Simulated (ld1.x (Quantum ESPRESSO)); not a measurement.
# Scandium: generating and testing a TM potential

Aim: build the potential from the settings below, then test how well it stands in for the atom: other configurations, scattering, ghost states and the plane-wave cutoff that it needs.

Method: ld1.x (Quantum ESPRESSO) 7.5, PBE, scalar-relativistic.

### Step 1. Settings

Typed settings, in words:

| Item | Value |
| --- | --- |
| element | scandium (Sc, Z = 21) |
| type | norm-conserving Troullier–Martins (Kleinman–Bylander form) |
| frozen core | [Ar] |
| valence charge | 3 |
| reference configuration | 3d1 4s2 4p0 |
| partial waves | 4s (bound): rc 3.10 bohr; 4p (bound, empty): rc 4.20 bohr; 3d (bound): rc 2.90 bohr |
| local potential | the d channel |
| core correction | a·sin(br)/r model core inside 1.55 bohr |

The outer shells as boxes (Hund's rule for the drawing; the calculation is spin-unpolarised):

```
[Ar] core
3d [↑ ][  ][  ][  ][  ]
4s [↑↓]
4p [  ][  ][  ]
```

### Step 2. Generation

The input, Sc.in:

```
 &input
   title='Sc', zed=21., rel=1, dft='PBE', iswitch=3,
   config='[Ar] 3d1 4s2 4p0',
   nld=3, rlderiv=4.55, eminld=-2.0, emaxld=5.0, deld=0.02
 /
 &inputp
   pseudotype=2, tm=.true., lloc=2,
   nlcc=.true., rcore=1.55,
   file_pseudopw='Sc.UPF', file_wfcaegen='ae.wfc', file_wfcncgen='nc.wfc', file_beta='beta', file_chi='chi'
 /
3
4S  1  0   2.00   0.00  3.10  3.10  0.0
4P  2  1   0.00   0.00  4.20  4.20  0.0
3D  3  2   1.00   0.00  2.90  2.90  0.0
 &test
   configts(1)='3d1 4s2 4p0'
 /
```

On the command line:

```sh
$ ld1.x < Sc.in > Sc.out
```

Output in Sc.out (without the banner and most projector matrices):

```text
     Program LD1 v.7.5
     --------------------------- All-electron run ----------------------------

     Sc
     scalar relativistic calculation

     atomic number is 21.00
     dft =PBE   lsd =0 sic =0 latt =0  beta=0.20 tr2=1.0E-14
     Exchange-correlation= PBE
                           (   1   4   3   4   0   0   0)
     mesh =1173 r(mesh) = 100.03074 a.u. xmin = -7.00 dx = 0.01250
     1 Ry =  13.60569312 eV, c = 137.03599908

     n l     nl                  e(Ry)          e(Ha)          e(eV)
     1 0     1S 1( 2.00)      -323.1935      -161.5967     -4397.2714
     2 0     2S 1( 2.00)       -34.8626       -17.4313      -474.3293
     2 1     2P 1( 6.00)       -28.5366       -14.2683      -388.2602
     3 0     3S 1( 2.00)        -4.0453        -2.0226       -55.0389
     3 1     3P 1( 6.00)        -2.4714        -1.2357       -33.6245
     3 2     3D 1( 1.00)        -0.2376        -0.1188        -3.2333
     4 0     4S 1( 2.00)        -0.3074        -0.1537        -4.1829
     4 1     4P 1( 0.00)        -0.1078        -0.0539        -1.4672

     final scf error:  6.8E-15 reached in  24 iterations

     Etot =   -1528.114898 Ry,    -764.057449 Ha,  -20791.062353 eV

     Ekin =    1539.719939 Ry,     769.859969 Ha,   20948.956985 eV
     Encl =   -3630.004249 Ry,   -1815.002125 Ha,  -49388.723849 eV
     Eh   =     639.917212 Ry,     319.958606 Ha,    8706.517205 eV
     Exc  =     -77.747799 Ry,     -38.873899 Ha,   -1057.812693 eV

     normalization and overlap integrals

     s(1S/1S) =  1.000000  <r> =   0.0730  <r2> =    0.0072  r(max) =   0.0476
     s(2S/2S) =  1.000000  <r> =   0.3435  <r2> =    0.1396  r(max) =   0.2845
     s(2P/2P) =  1.000000  <r> =   0.3077  <r2> =    0.1170  r(max) =   0.2329
     s(3S/3S) =  1.000000  <r> =   1.0748  <r2> =    1.3329  r(max) =   0.9213
     s(3P/3P) =  1.000000  <r> =   1.1685  <r2> =    1.6103  r(max) =   0.9685
     s(3D/3D) =  1.000000  <r> =   1.8688  <r2> =    4.8199  r(max) =   1.0974
     s(4S/4S) =  1.000000  <r> =   3.7207  <r2> =   15.9307  r(max) =   3.1361
     s(4P/4P) =  1.000000  <r> =   5.0669  <r2> =   30.1083  r(max) =   4.0268

     ------------------------ End of All-electron run ------------------------

     --------------------- Generating NC pseudopotential ---------------------

      Generating local pot.: lloc=2, matching radius rcloc =   2.9000

      Computing core charge for nlcc:

       r > 1.56 : true rho core
       r < 1.56 : rho core = a sin(br)/r    a=   4.35  b=   1.67

      Integrated core pseudo-charge :   5.63

      Wfc   4S  rcut= 3.097  Using Troullier-Martins method

      Wfc   4P  rcut= 4.181  Using Troullier-Martins method

     ------------------- End of pseudopotential generation -------------------

     [... the all-electron block is printed once more ...]


     Computing logarithmic derivative in   4.53465
     Computing logarithmic derivative in   4.53465
     Computing the partial wave expansion
     R is outside the sphere for l=    0 j= 0.00
     R is outside the sphere for l=    1 j= 0.00
       no projector for channel:   2

     ---------------------- Testing the pseudopotential ----------------------

     Sc
     scalar relativistic calculation

     atomic number is 21.00   valence charge is  3.00
     dft =PBE   lsd =0 sic =0 latt =0  beta=0.20 tr2=1.0E-14
     mesh =1173 r(mesh) = 100.03074 xmin = -7.00 dx = 0.01250

     n l     nl             e AE (Ry)        e PS (Ry)    De AE-PS (Ry)
     3 2     3D   1( 1.00)       -0.23765       -0.23765        0.00000
     1 0     4S   1( 2.00)       -0.30744       -0.30744        0.00000
     2 1     4P   1( 0.00)       -0.10784       -0.10784        0.00000

     eps = 9.5E-15  iter = 12

     Etot =   -1528.114898 Ry,    -764.057449 Ha,  -20791.062353 eV
     Etotps =    -9.009554 Ry,      -4.504777 Ha,    -122.581228 eV

     Ekin =       4.187179 Ry,       2.093590 Ha,      56.969478 eV
     Encl =      -8.877947 Ry,      -4.438974 Ha,    -120.790627 eV
     Ehrt =       2.609813 Ry,       1.304906 Ha,      35.508311 eV
     Ecxc =      -7.405729 Ry,      -3.702864 Ha,    -100.760075 eV
     (Ecc =      -5.726623 Ry,      -2.863311 Ha,     -77.914672 eV)
     Epseu=       0.477130 Ry,       0.238565 Ha,       6.491686 eV

     ---------------------- End of pseudopotential test ----------------------
```

Run time: 1 s. Hardware: 1 thread of Neoverse-V2, shared host. (Generation and the later configuration tests together.)

All-electron and pseudo partial waves u(r) = r·R(r), from the program's wave files:

| r (bohr) | 4p AE | 4p PS |
| --- | --- | --- |
| 0.210 | 0.1012 | 0.0027 |
| 0.420 | -0.0267 | 0.0109 |
| 0.630 | -0.1469 | 0.0244 |
| 0.840 | -0.1838 | 0.0431 |
| 1.050 | -0.1543 | 0.0670 |
| 1.260 | -0.0887 | 0.0957 |
| 1.470 | -0.0090 | 0.1289 |
| 1.680 | 0.0722 | 0.1659 |
| 1.890 | 0.1484 | 0.2061 |
| 2.100 | 0.2167 | 0.2481 |
| 2.310 | 0.2763 | 0.2906 |
| 2.520 | 0.3272 | 0.3317 |
| 2.730 | 0.3699 | 0.3697 |
| 2.940 | 0.4046 | 0.4031 |
| 3.150 | 0.4318 | 0.4305 |
| 3.360 | 0.4521 | 0.4513 |
| 3.570 | 0.4659 | 0.4656 |
| 3.780 | 0.4740 | 0.4740 |
| 3.990 | 0.4771 | 0.4771 |
| 4.200 | 0.4759 | 0.4759 |
| 4.410 | 0.4711 | 0.4711 |
| 4.620 | 0.4633 | 0.4633 |
| 4.830 | 0.4531 | 0.4531 |
| 5.040 | 0.4411 | 0.4411 |
| 5.250 | 0.4278 | 0.4278 |
| 5.460 | 0.4135 | 0.4135 |

### Step 3. Configuration tests

The input, Sc.test.in:

```
 &input
   title='Sc', zed=21., rel=1, dft='PBE', iswitch=2,
   config='[Ar] 3d1 4s2 4p0'
 /
 &test
   file_pseudo='Sc.UPF', nconf=8,
   configts(1)='3d1 4s2 4p0',
   configts(2)='3d1 4s1 4p0',
   configts(3)='3d1 4s0 4p0',
   configts(4)='3d1 4s1.5 4p0',
   configts(5)='3d1 4s0 4p1',
   configts(6)='3d0 4s2 4p1',
   configts(7)='3d0 4s2 4p0',
   configts(8)='3d2 4s0 4p0'
 /
```

On the command line:

```sh
$ ld1.x < Sc.test.in > Sc.test.out
```

Sc.test.out, the pseudopotential blocks, each with the warnings that came before it:

```text
     ---------------------- Testing the pseudopotential ----------------------

     Sc
     scalar relativistic calculation

     atomic number is 21.00   valence charge is  3.00
     dft =PBE   lsd =0 sic =0 latt =0  beta=0.20 tr2=1.0E-14
     mesh =1173 r(mesh) = 100.03074 xmin = -7.00 dx = 0.01250

     n l     nl             e AE (Ry)        e PS (Ry)    De AE-PS (Ry)
     3 2     3D   1( 1.00)       -0.23765       -0.23765        0.00000
     1 0     4S   1( 2.00)       -0.30744       -0.30744        0.00000
     2 1     4P   1( 0.00)       -0.10784       -0.10784        0.00000

     eps = 9.5E-15  iter = 12

     Etot =   -1528.114898 Ry,    -764.057449 Ha,  -20791.062354 eV
     Etotps =    -9.009554 Ry,      -4.504777 Ha,    -122.581228 eV

     Ekin =       4.187179 Ry,       2.093590 Ha,      56.969478 eV
     Encl =      -8.877947 Ry,      -4.438974 Ha,    -120.790627 eV
     Ehrt =       2.609813 Ry,       1.304906 Ha,      35.508311 eV
     Ecxc =      -7.405729 Ry,      -3.702864 Ha,    -100.760075 eV
     (Ecc =      -5.726623 Ry,      -2.863311 Ha,     -77.914672 eV)
     Epseu=       0.477130 Ry,       0.238565 Ha,       6.491686 eV

     ---------------------- End of pseudopotential test ----------------------

     ---------------------- Testing the pseudopotential ----------------------

     Sc
     [...]
     n l     nl             e AE (Ry)        e PS (Ry)    De AE-PS (Ry)
     3 2     3D   1( 1.00)       -0.73259       -0.73402        0.00143
     1 0     4S   1( 1.00)       -0.71496       -0.71597        0.00101
     2 1     4P   1( 0.00)       -0.46454       -0.46806        0.00352

     eps = 5.5E-15  iter = 10

     Etot =   -1527.608007 Ry,    -763.804003 Ha,  -20784.165754 eV
     Etotps =    -8.502280 Ry,      -4.251140 Ha,    -115.679413 eV
     dEtot_ae =       0.506891 Ry
     dEtot_ps =       0.507274 Ry,   Delta E=      -0.000383 Ry

     [...]
     ---------------------- End of pseudopotential test ----------------------

     Warning: n=2, l=1 expected 0 nodes, found 1
     ---------------------- Testing the pseudopotential ----------------------

     Sc
     [...]
     n l     nl             e AE (Ry)        e PS (Ry)    De AE-PS (Ry)
     3 2     3D   1( 1.00)       -1.31651       -1.32398        0.00747  !
     1 0     4S   1( 0.00)       -1.16788       -1.17363        0.00575  !
     2 1     4P   1( 0.00)       -0.86361       -0.96714        0.10352  !

     eps = 4.2E-16  iter =  7

     Etot =   -1526.669560 Ry,    -763.334780 Ha,  -20771.397535 eV
     Etotps =    -7.560965 Ry,      -3.780482 Ha,    -102.872163 eV
     dEtot_ae =       1.445338 Ry
     dEtot_ps =       1.448590 Ry,   Delta E=      -0.003252 Ry

     [...]
     ---------------------- End of pseudopotential test ----------------------

     ---------------------- Testing the pseudopotential ----------------------

     Sc
     [...]
     n l     nl             e AE (Ry)        e PS (Ry)    De AE-PS (Ry)
     3 2     3D   1( 1.00)       -0.47295       -0.47332        0.00037
     1 0     4S   1( 1.50)       -0.50481       -0.50508        0.00027
     2 1     4P   1( 0.00)       -0.27901       -0.27949        0.00048

     eps = 1.6E-15  iter = 12

     Etot =   -1527.912469 Ry,    -763.956235 Ha,  -20788.308178 eV
     Etotps =    -8.807055 Ry,      -4.403527 Ha,    -119.826084 eV
     dEtot_ae =       0.202428 Ry
     dEtot_ps =       0.202499 Ry,   Delta E=      -0.000071 Ry

     [...]
     ---------------------- End of pseudopotential test ----------------------

     ---------------------- Testing the pseudopotential ----------------------

     Sc
     [...]
     n l     nl             e AE (Ry)        e PS (Ry)    De AE-PS (Ry)
     3 2     3D   1( 1.00)       -0.80993       -0.78215       -0.02778  !
     1 0     4S   1( 0.00)       -0.76187       -0.75045       -0.01142  !
     2 1     4P   1( 1.00)       -0.50828       -0.50301       -0.00527  !

     eps = 3.1E-15  iter = 13

     Etot =   -1527.355903 Ry,    -763.677951 Ha,  -20780.735705 eV
     Etotps =    -8.254455 Ry,      -4.127228 Ha,    -112.307584 eV
     dEtot_ae =       0.758995 Ry
     dEtot_ps =       0.755099 Ry,   Delta E=       0.003896 Ry

     [...]
     ---------------------- End of pseudopotential test ----------------------

     BEWARE! Errors in PS-KS equations
     Warning: n=3, l=2 expected 0 nodes, found 1
     ---------------------- Testing the pseudopotential ----------------------

     Sc
     [...]
     n l     nl             e AE (Ry)        e PS (Ry)    De AE-PS (Ry)
     3 2     3D   1( 0.00)       -0.58118       -0.75554        0.17435  !
     1 0     4S   1( 2.00)       -0.43001       -0.83046        0.40044  !
     2 1     4P   1( 1.00)       -0.18508       -0.18508        0.00000

     eps = 8.7E-15  iter = 26

     Etot =   -1527.860286 Ry,    -763.930143 Ha,  -20787.598180 eV
     Etotps =    -8.577184 Ry,      -4.288592 Ha,    -116.698539 eV
     dEtot_ae =       0.254612 Ry
     dEtot_ps =       0.432370 Ry,   Delta E=      -0.177758 Ry

     [...]
     ---------------------- End of pseudopotential test ----------------------

     ---------------------- Testing the pseudopotential ----------------------

     Sc
     [...]
     n l     nl             e AE (Ry)        e PS (Ry)    De AE-PS (Ry)
     3 2     3D   1( 0.00)       -1.04314       -1.03973       -0.00341
     1 0     4S   1( 2.00)       -0.83084       -0.83046       -0.00038
     2 1     4P   1( 0.00)       -0.54780       -0.54780        0.00000

     eps = 1.3E-15  iter = 10

     Etot =   -1527.498884 Ry,    -763.749442 Ha,  -20782.681065 eV
     Etotps =    -8.392108 Ry,      -4.196054 Ha,    -114.180443 eV
     dEtot_ae =       0.616013 Ry
     dEtot_ps =       0.617446 Ry,   Delta E=      -0.001433 Ry

     [...]
     ---------------------- End of pseudopotential test ----------------------

     ---------------------- Testing the pseudopotential ----------------------

     Sc
     [...]
     n l     nl             e AE (Ry)        e PS (Ry)    De AE-PS (Ry)
     3 2     3D   1( 2.00)       -0.51085       -0.50004       -0.01081  !
     1 0     4S   1( 0.00)       -0.61797       -0.61787       -0.00010
     2 1     4P   1( 0.00)       -0.39320       -0.39610        0.00290

     eps = 9.0E-16  iter = 12

     Etot =   -1527.557947 Ry,    -763.778973 Ha,  -20783.484654 eV
     Etotps =    -8.446971 Ry,      -4.223486 Ha,    -114.926897 eV
     dEtot_ae =       0.556951 Ry
     dEtot_ps =       0.562583 Ry,   Delta E=      -0.005632 Ry

     [...]
     ---------------------- End of pseudopotential test ----------------------
```

1 test gave no usable energy difference (3d0 4s2 4p1).

Excitation and ionisation energies from 3d1 4s2 4p0, with the error of the potential. A star marks tests that logged a warning.

| valence configuration | charge | ΔE all-electron (eV) | error AE − PS (meV) |
| --- | --- | --- | --- |
| 3d1 4s1 4p0 | +1 | 6.897 | -5.2 |
| 3d1 4s0 4p0 * | +2 | 19.665 | -44 |
| 3d1 4s1.5 4p0 | +0.5 | 2.754 | -1.0 |
| 3d1 4s0 4p1 | +1 | 10.327 | +53 |
| 3d0 4s2 4p0 | +1 | 8.381 | -19 |
| 3d2 4s0 4p0 | +1 | 7.578 | -77 |

### Step 4. Does it scatter like the atom?

Taken from the files of the generation run. The phase is arctan(r·u′/u) with u = r·R, unwrapped, with energies in Ry. A pole is an energy at which the radial function vanishes at the test radius. The pseudo phase is shifted by a multiple of π to meet the all-electron one at the reference energy. Levels narrower than the energy grid can be missing from the poles. The last column is the largest difference on the grid between −1 and +1 Ry.

| channel | radius (bohr) | reference (Ry) | poles AE | poles PS | window around the reference with phases within 0.05 rad (Ry) | largest difference near zero (rad) |
| --- | --- | --- | --- | --- | --- | --- |
| s | 4.54 | -0.31 | 0.01, 2.41 | 0.01, 2.34 | below 0.9 | 0.032 |
| p | 4.54 | -0.11 | 0.44, 2.92 | 0.18, 0.49, 2.93 | below 0.1 | 3.119 |
| d | 4.54 | -0.24 | -0.20, 1.25, 3.75 | -0.20, 1.47, 4.61 | below 0.2 | 0.289 |

Phases (rad) along the scan:

| E (Ry) | p AE | p PS | d AE | d PS |
| --- | --- | --- | --- | --- |
| -2.00 | 1.404 | 1.404 | 1.414 | 1.414 |
| -1.52 | 1.374 | 1.374 | 1.391 | 1.391 |
| -1.04 | 1.320 | 1.319 | 1.351 | 1.352 |
| -0.56 | 1.167 | 1.165 | 1.257 | 1.259 |
| -0.08 | -0.561 | -0.562 | -1.841 | -1.833 |
| 0.40 | -1.553 | -4.667 | -3.049 | -2.760 |
| 0.88 | -1.744 | -4.857 | -4.552 | -4.468 |
| 1.36 | -2.257 | -5.224 | -4.746 | -4.686 |
| 1.84 | -4.358 | -7.412 | -4.902 | -4.790 |
| 2.32 | -4.613 | -7.743 | -5.855 | -4.924 |
| 2.80 | -4.697 | -7.836 | -7.629 | -5.659 |
| 3.28 | -4.756 | -7.900 | -7.787 | -7.555 |
| 3.76 | -4.826 | -7.979 | -7.855 | -7.749 |
| 4.24 | -4.997 | -8.222 | -7.911 | -7.819 |
| 4.72 | -6.872 | -10.471 | -7.994 | -7.864 |

### Step 5. Plane-wave convergence, by spherical Bessel functions

This step uses the generator's waves and projectors in a separate script. Basis: spherical Bessel functions vanishing at 20 bohr, q² up to the cutoff; potential fixed at the reference.

All-electron valence levels (Ry): 4s -0.3074, 4p -0.1078, 3d -0.2377. The lowest levels of each channel (Ry) by cutoff; the last column sums, over occupied levels, occupation times the distance from the level at 400 Ry. A positive value at high cutoff is not a bound level.

| cutoff (Ry) | s #1 | s #2 | p #1 | d #1 | f #1 | Σ f·Δε (mRy) |
| --- | --- | --- | --- | --- | --- | --- |
| 8 | -0.8592 | -0.3040 | -0.1078 | 0.0265 | 0.1007 | 271.0 |
| 12 | -2.3465 | -0.3073 | -0.1078 | -0.0192 | 0.1007 | 218.7 |
| 18 | -2.9808 | -0.3074 | -0.1078 | -0.1779 | 0.1007 | 59.8 |
| 25 | -3.0443 | -0.3074 | -0.1078 | -0.2284 | 0.1007 | 9.3 |
| 35 | -3.0469 | -0.3075 | -0.1078 | -0.2375 | 0.1007 | 0.2 |
| 45 | -3.0473 | -0.3075 | -0.1078 | -0.2376 | 0.1007 | 0.1 |
| 400 | -3.0479 | -0.3075 | -0.1078 | -0.2377 | 0.1007 | 0.0 |

The sum stays within 10 mRy from 25 Ry and within 1 mRy from 35 Ry. The sum leaves out empty levels, which can need more. Ghost test: ghost state, bound below the all-electron valence or empty levels of the same l: s at -41.5 eV.

### Step 6. Results

| quantity | value |
| --- | --- |
| cutoffs for 10 and 1 mRy, occupied levels | 25 Ry and 35 Ry |
| bound ghosts | s at -41.47 eV |
| largest test error (AE − PS) | -77 meV, for 3d2 4s0 4p0 (1 test unsolved) |
| largest phase difference near zero energy, channels read | 3.119 rad |

**Reading.** A bound ghost (s) makes it unfit for use: electrons can fall into a state that the atom doesn't have. The worst unpolarised test, 3d2 4s0 4p0, is off by 77 meV on 7.6 eV; by total energies transferability rates as fair where solved. Of the tests 1 gave no usable energy difference, which is a warning in itself. By its cutoff, 25 Ry for the looser tolerance, it is soft on the atom at that tolerance. The slowest occupied level is 3d: taken alone it needs 35 Ry to come within 1 mRy, against 10 Ry for 4s. Near zero energy the largest phase difference among the channels read is 3.12 rad, in the p channel. A step near π is an extra or missing state, not a misfit of shape. All of this concerns the isolated atom, not yet a solid.
